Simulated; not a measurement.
# CH4Cl2OSi: a reaction over two bond lengths

How does the energy of CH4Cl2OSi change over two coordinates at once? A grid of runs gives the map.

The runs use an electronic-structure code; RKS B3LYP-D4/def2-SVP.

**1. Reference run: CH₄Cl₂OSi, relaxed**

Contents of input.yaml:

```yaml
crystal:
  periodic: [false, false, false]
  atoms:
    - { symbol: Si, position_ang: [-0.473635, -0.854837, -0.523053] }
    - { symbol: C, position_ang: [0.33462, 0.859439, 0.538538] }
    - { symbol: O, position_ang: [1.066937, -1.165997, -0.912191] }
    - { symbol: H, position_ang: [1.041846, -0.109475, -0.190632] }
    - { symbol: Cl, position_ang: [-1.810453, -0.216797, -1.951902] }
    - { symbol: Cl, position_ang: [-1.490249, -2.076543, 0.785143] }
    - { symbol: H, position_ang: [-0.012454, 0.766064, 1.586139] }
    - { symbol: H, position_ang: [-0.095509, 1.762352, 0.063997] }
    - { symbol: H, position_ang: [1.438898, 1.035794, 0.604162] }
basis:
  gaussian: { orbitals: def2-SVP }
hamiltonian:
  xc: { name: B3LYP }
  dispersion: d4
output:
  forces: true
relax:
  f_tol: 0.02
  max_steps: 120
  constraints: [{ distance: [1, 3] }, { distance: [0, 1] }, { distance: [2, 3] }]
  escape_saddle: false
```

Command:

```console
> dft run input.yaml --threads 1 --pin off --max-ram 2560MiB --backend cpu --events-out ev --progress --plain --runs-dir out
```

The log of the run, cut to the lines that bear on the results:

```text
Warning: RAYON_NUM_THREADS=1 ignored (pool sized by the plan → 1); use --threads N
[...]
Functional definition: B3LYP
[...]
1041 factors; integrals over basis functions are off by at most 3.7e-4 eV
[...]
mean field -36062.26563500 eV, -1325.2638182047 hartree, gradient 5.6e-5 eV, S^2 0.000000; 0 other end points of the search recorded, 0 dependent functions left out
[...]
reference -36062.26587281 eV, -1325.2638269441 hartree; 33, 33 occupied and 69, 69 virtual orbitals, 1041 factors
relax step   1: F+E_penalty+E_count = -36062.66436730 eV  Δ(F+E_penalty+E_count) = +0.000e0 eV  max|allowed force component| = 6.013e-1 eV/Å  Δτ_max = 0.0000 Å  (27 SCF iters, accepted)
[...]
relax step   3: F+E_penalty+E_count = -36062.67401423 eV  Δ(F+E_penalty+E_count) = -1.679e-3 eV  max|allowed force component| = 3.584e-2 eV/Å  Δτ_max = 0.0076 Å  (27 SCF iters, accepted)
[...]
relax step   4: F+E_penalty+E_count = -36062.67406747 eV  Δ(F+E_penalty+E_count) = -5.323e-5 eV  max|allowed force component| = 5.653e-3 eV/Å  Δτ_max = 0.0031 Å  (23 SCF iters, accepted)
  distance C 1 - H 3 held at 1.403799 Å   reaction = -1.6461e0 eV/Å
  distance Si 0 - C 1 held at 2.172325 Å   reaction = +1.5060e0 eV/Å
  distance O 2 - H 3 held at 1.279655 Å   reaction = +1.0162e0 eV/Å
1041 factors; integrals over basis functions are off by at most 3.6e-4 eV
mean field -36062.27361118 eV, -1325.2641113239 hartree, gradient 2.4e-5 eV, S^2 0.000000; 1 other end points of the search recorded, 0 dependent functions left out
[...]
reference -36062.27384843 eV, -1325.2641200427 hartree; 33, 33 occupied and 69, 69 virtual orbitals, 1041 factors
Total energy: -36062.67430472 eV, -1325.2788365397 hartree
Atom 0 at    -0.472525    -0.856024    -0.524293 Å, force     0.555168     1.191596     0.739883 eV/Å
Atom 1 at     0.332450     0.858780     0.538938 Å, force    -1.392580    -0.052621     0.114755 eV/Å
Atom 2 at     1.052720    -1.165774    -0.907745 Å, force    -0.000943     0.838550     0.569931 eV/Å
Atom 3 at     1.045219    -0.107725    -0.188029 Å, force     0.836109    -1.977138    -1.422733 eV/Å
Atom 4 at    -1.798761    -0.214683    -1.950309 Å, force     0.000339    -0.002564     0.001522 eV/Å
Atom 5 at    -1.483649    -2.068922     0.783911 Å, force    -0.000984     0.001447    -0.003199 eV/Å
Atom 6 at    -0.006811     0.763804     1.580610 Å, force     0.000943    -0.003667    -0.000346 eV/Å
Atom 7 at    -0.098177     1.755088     0.070312 Å, force    -0.000351     0.000077     0.000171 eV/Å
Atom 8 at     1.429534     1.035455     0.596806 Å, force     0.002299     0.004320     0.000015 eV/Å
Dipole moment:    -0.099470     0.442332     0.313438 e Å
```

Wall time 24 s (1 thread of Arm Neoverse V2, shared host); peak memory 0.23 GiB.

Relaxation path:

```
step  energy from step 1 (eV)  largest force component (eV/Å)
   1                   0.0000                          0.6013
   2                  -0.0080                          0.3211
   3                  -0.0096                          0.0358
   4                  -0.0097                          0.0057
```

Close pairs (by a distance rule), those that changed most:

```
   bond  before (Å)  after (Å)  change (Å)
 Si1–O3       1.619      1.603      -0.016
Si1–Cl6       2.059      2.051      -0.008
  C2–H7       1.108      1.100      -0.008
Si1–Cl5       2.058      2.050      -0.008
  C2–H8       1.107      1.099      -0.008
  C2–H9       1.120      1.113      -0.007
```

**2. Plan of the scan**

The axes are (1) distance C2–H4 (bond that forms): 7 values from 0.963 to 2.163 Å; (2) distance Si1–C2 (bond that breaks): 7 values from 1.683 to 3.483 Å.

Relaxed at each point: all other coordinates. Energies count from a guessed transition structure relaxed with its forming and breaking bonds held. Points are written as (first, second).

Below, 3 of the grid's runs; all are launched alike.

**3. Grid point (1.091 Å, 3.116 Å)**

Contents of input.yaml:

```yaml
crystal:
  periodic: [false, false, false]
  atoms:
    - { symbol: Si, position_ang: [-0.605489, -1.377713, -0.897582] }
    - { symbol: C, position_ang: [0.622659, 1.0502, 0.621083] }
    - { symbol: O, position_ang: [0.698138, -1.452059, -1.688503] }
    - { symbol: H, position_ang: [1.115578, 0.416937, -0.118031] }
    - { symbol: Cl, position_ang: [-2.229706, -0.236069, -1.386808] }
    - { symbol: Cl, position_ang: [-0.868494, -2.054348, 1.008555] }
    - { symbol: H, position_ang: [-0.448743, 0.988886, 0.378688] }
    - { symbol: H, position_ang: [0.956053, 2.089826, 0.482671] }
    - { symbol: H, position_ang: [0.760006, 0.57434, 1.60013] }
basis:
  gaussian: { orbitals: def2-SVP }
hamiltonian:
  xc: { name: B3LYP }
  dispersion: d4
output:
  forces: true
relax:
  f_tol: 0.02
  max_steps: 50
  escape_saddle: false
  constraints: [{ distance: [1, 3] }, { distance: [0, 1] }]
scf:
  lower_state_search: "off"
```

Command:

```console
> dft run input.yaml --threads 1 --pin off --max-ram 2560MiB --backend cpu --events-out ev --progress --plain --runs-dir out
```

The log of the run:

```text
Warning: RAYON_NUM_THREADS=1 ignored (pool sized by the plan → 1); use --threads N
The last accepted step is kept in <dir> (removed where the run ends without a failure and the disk answers)
Engine: dft, aarch64-unknown-linux-gnu
[... 1 set-up line as earlier in the session ...]
  parameter a0 = 0.2
  parameter ax = 0.72
  parameter ac = 0.81
  exchange = (1 - a0 - ax)*slater_x + ax*b88_x + a0*exact_x
  correlation = (1 - ac)*vwn_rpa_c + ac*lyp_c
these checks for a lower state are left out or cut short: stability, starts, cluster_reference, orbital_swaps, neighbouring_geometries, increment
1043 factors; integrals over basis functions are off by at most 3.1e-4 eV
mean field evaluation 1: about -36051.1171 eV, gradient 7.5e1 eV
mean field evaluation 2: about -35946.2192 eV, gradient 2.0e2 eV
mean field evaluation 4: about -36062.4983 eV, gradient 1.6e1 eV
mean field evaluation 8: about -36063.0205 eV, gradient 4.7e-1 eV
mean field evaluation 16: about -36063.0287 eV, gradient 5.3e-5 eV
mean field -36063.02872128 eV, -1325.2918611082 hartree, gradient 1.6e-6 eV, S^2 0.000000; 0 other end points of the search recorded, 0 dependent functions left out
the calculation of the forces begins
reference -36063.02896298 eV, -1325.2918699904 hartree; 33, 33 occupied and 69, 69 virtual orbitals, 1043 factors
relax step   1: F+E_penalty+E_count = -36063.44028521 eV  Δ(F+E_penalty+E_count) = +0.000e0 eV  max|allowed force component| = 4.974e-1 eV/Å  Δτ_max = 0.0000 Å  (17 SCF iters, accepted)
  distance C 1 - H 3 held at 1.091000 Å   reaction = -2.7862e-1 eV/Å
  distance Si 0 - C 1 held at 3.115999 Å   reaction = +8.2787e-1 eV/Å
these checks for a lower state are left out or cut short: stability, starts, cluster_reference, orbital_swaps, neighbouring_geometries, increment
1043 factors; integrals over basis functions are off by at most 3.2e-4 eV
mean field -36063.16751536 eV, -1325.2969616967 hartree, gradient 2.5e-6 eV, S^2 0.000000; 0 other end points of the search recorded, 0 dependent functions left out
the calculation of the forces begins
reference -36063.16776057 eV, -1325.2969707078 hartree; 33, 33 occupied and 69, 69 virtual orbitals, 1043 factors
relax step   2: F+E_penalty+E_count = -36063.56729765 eV  Δ(F+E_penalty+E_count) = -1.270e-1 eV  max|allowed force component| = 8.141e-1 eV/Å  Δτ_max = 0.1950 Å  (19 SCF iters, accepted)
  distance C 1 - H 3 held at 1.091000 Å   reaction = -2.5846e-1 eV/Å
  distance Si 0 - C 1 held at 3.115999 Å   reaction = +1.6151e-1 eV/Å
these checks for a lower state are left out or cut short: stability, starts, cluster_reference, orbital_swaps, neighbouring_geometries, increment
1043 factors; integrals over basis functions are off by at most 3.2e-4 eV
mean field evaluation 32: about -36063.1735 eV, gradient 9.3e-5 eV
mean field -36063.17352641 eV, -1325.2971825985 hartree, gradient 1.0e-6 eV, S^2 0.000000; 0 other end points of the search recorded, 0 dependent functions left out
the calculation of the forces begins
reference -36063.17377163 eV, -1325.2971916101 hartree; 33, 33 occupied and 69, 69 virtual orbitals, 1043 factors
relax step   3: F+E_penalty+E_count = -36063.57371965 eV  Δ(F+E_penalty+E_count) = -6.422e-3 eV  max|allowed force component| = 7.309e-1 eV/Å  Δτ_max = 0.0226 Å  (21 SCF iters, accepted)
  distance C 1 - H 3 held at 1.091000 Å   reaction = -2.7606e-1 eV/Å
  distance Si 0 - C 1 held at 3.115999 Å   reaction = +1.8638e-1 eV/Å
these checks for a lower state are left out or cut short: stability, starts, cluster_reference, orbital_swaps, neighbouring_geometries, increment
1043 factors; integrals over basis functions are off by at most 3.4e-4 eV
mean field -36063.19069282 eV, -1325.2978134525 hartree, gradient 1.8e-6 eV, S^2 0.000000; 0 other end points of the search recorded, 0 dependent functions left out
the calculation of the forces begins
reference -36063.19093723 eV, -1325.2978224344 hartree; 33, 33 occupied and 69, 69 virtual orbitals, 1043 factors
relax step   4: F+E_penalty+E_count = -36063.59181862 eV  Δ(F+E_penalty+E_count) = -1.810e-2 eV  max|allowed force component| = 2.869e-1 eV/Å  Δτ_max = 0.0771 Å  (19 SCF iters, accepted)
  distance C 1 - H 3 held at 1.091000 Å   reaction = -3.8526e-1 eV/Å
  distance Si 0 - C 1 held at 3.115999 Å   reaction = +1.3200e-1 eV/Å
these checks for a lower state are left out or cut short: stability, starts, cluster_reference, orbital_swaps, neighbouring_geometries, increment
1043 factors; integrals over basis functions are off by at most 3.3e-4 eV
mean field -36063.20044694 eV, -1325.2981719097 hartree, gradient 1.1e-6 eV, S^2 0.000000; 0 other end points of the search recorded, 0 dependent functions left out
the calculation of the forces begins
reference -36063.20069212 eV, -1325.2981809199 hartree; 33, 33 occupied and 69, 69 virtual orbitals, 1043 factors
relax step   5: F+E_penalty+E_count = -36063.59902936 eV  Δ(F+E_penalty+E_count) = -7.211e-3 eV  max|allowed force component| = 9.128e-2 eV/Å  Δτ_max = 0.0523 Å  (20 SCF iters, accepted)
  distance C 1 - H 3 held at 1.091000 Å   reaction = -3.2975e-1 eV/Å
  distance Si 0 - C 1 held at 3.115999 Å   reaction = -1.0582e-1 eV/Å
these checks for a lower state are left out or cut short: stability, starts, cluster_reference, orbital_swaps, neighbouring_geometries, increment
1043 factors; integrals over basis functions are off by at most 3.3e-4 eV
mean field -36063.20033352 eV, -1325.2981677419 hartree, gradient 9.9e-7 eV, S^2 0.000000; 0 other end points of the search recorded, 0 dependent functions left out
the calculation of the forces begins
reference -36063.20057836 eV, -1325.2981767395 hartree; 33, 33 occupied and 69, 69 virtual orbitals, 1043 factors
relax step   6: F+E_penalty+E_count = -36063.59949573 eV  Δ(F+E_penalty+E_count) = -4.664e-4 eV  max|allowed force component| = 1.594e-2 eV/Å  Δτ_max = 0.0118 Å  (21 SCF iters, accepted)
  distance C 1 - H 3 held at 1.091000 Å   reaction = -3.3507e-1 eV/Å
  distance Si 0 - C 1 held at 3.115999 Å   reaction = -8.8671e-2 eV/Å
Total energy: -36063.59974057 eV, -1325.3128456800 hartree
Atom 0 at    -0.584026    -1.368266    -0.879923 Å, force    -0.027079    -0.068222    -0.045321 eV/Å
Atom 1 at     0.617598     1.085851     0.617696 Å, force    -0.114762     0.254123     0.282172 eV/Å
Atom 2 at     0.650497    -1.587368    -1.749504 Å, force    -0.015940     0.000778     0.009159 eV/Å
Atom 3 at     1.106170     0.491153    -0.155552 Å, force     0.149817    -0.181049    -0.236201 eV/Å
Atom 4 at    -2.264287    -0.356644    -1.432832 Å, force     0.006566    -0.003239     0.001012 eV/Å
Atom 5 at    -0.902328    -2.163365     0.966315 Å, force     0.002993     0.002773    -0.006195 eV/Å
Atom 6 at    -0.460901     1.186740     0.426513 Å, force     0.002575    -0.002184    -0.001815 eV/Å
Atom 7 at     1.062173     2.091445     0.607572 Å, force    -0.002027    -0.001950     0.000241 eV/Å
Atom 8 at     0.775107     0.620454     1.599918 Å, force    -0.002143    -0.001030    -0.003051 eV/Å
Dipole moment:    -0.396909     0.184780     0.379578 e Å
Checks for a lower state left out: stability, starts, cluster_reference, orbital_swaps, neighbouring_geometries, increment
```

It took 22 s on 1 thread of Arm Neoverse V2, shared host; peak memory 0.2 GiB.

Step by step:

```
step  energy from step 1 (eV)  largest force component (eV/Å)
   1                   0.0000                          0.4974
   2                  -0.1270                          0.8141
   3                  -0.1334                          0.7309
   4                  -0.1515                          0.2869
   5                  -0.1587                          0.0913
   6                  -0.1592                          0.0159
```

Close pairs (by a distance rule), those that changed most:

```
   bond  before (Å)  after (Å)  change (Å)
Si1–Cl5       2.045      2.038      -0.007
Si1–Cl6       2.040      2.035      -0.004
  C2–H9       1.097      1.098      +0.001
  C2–H8       1.101      1.100      -0.001
 Si1–O3       1.527      1.526      -0.001
  C2–H7       1.100      1.100      -0.000
  C2–H4       1.091      1.091      +0.000
```

That is −21 kcal/mol from the zero.

(Continued in part 2 of 2.)
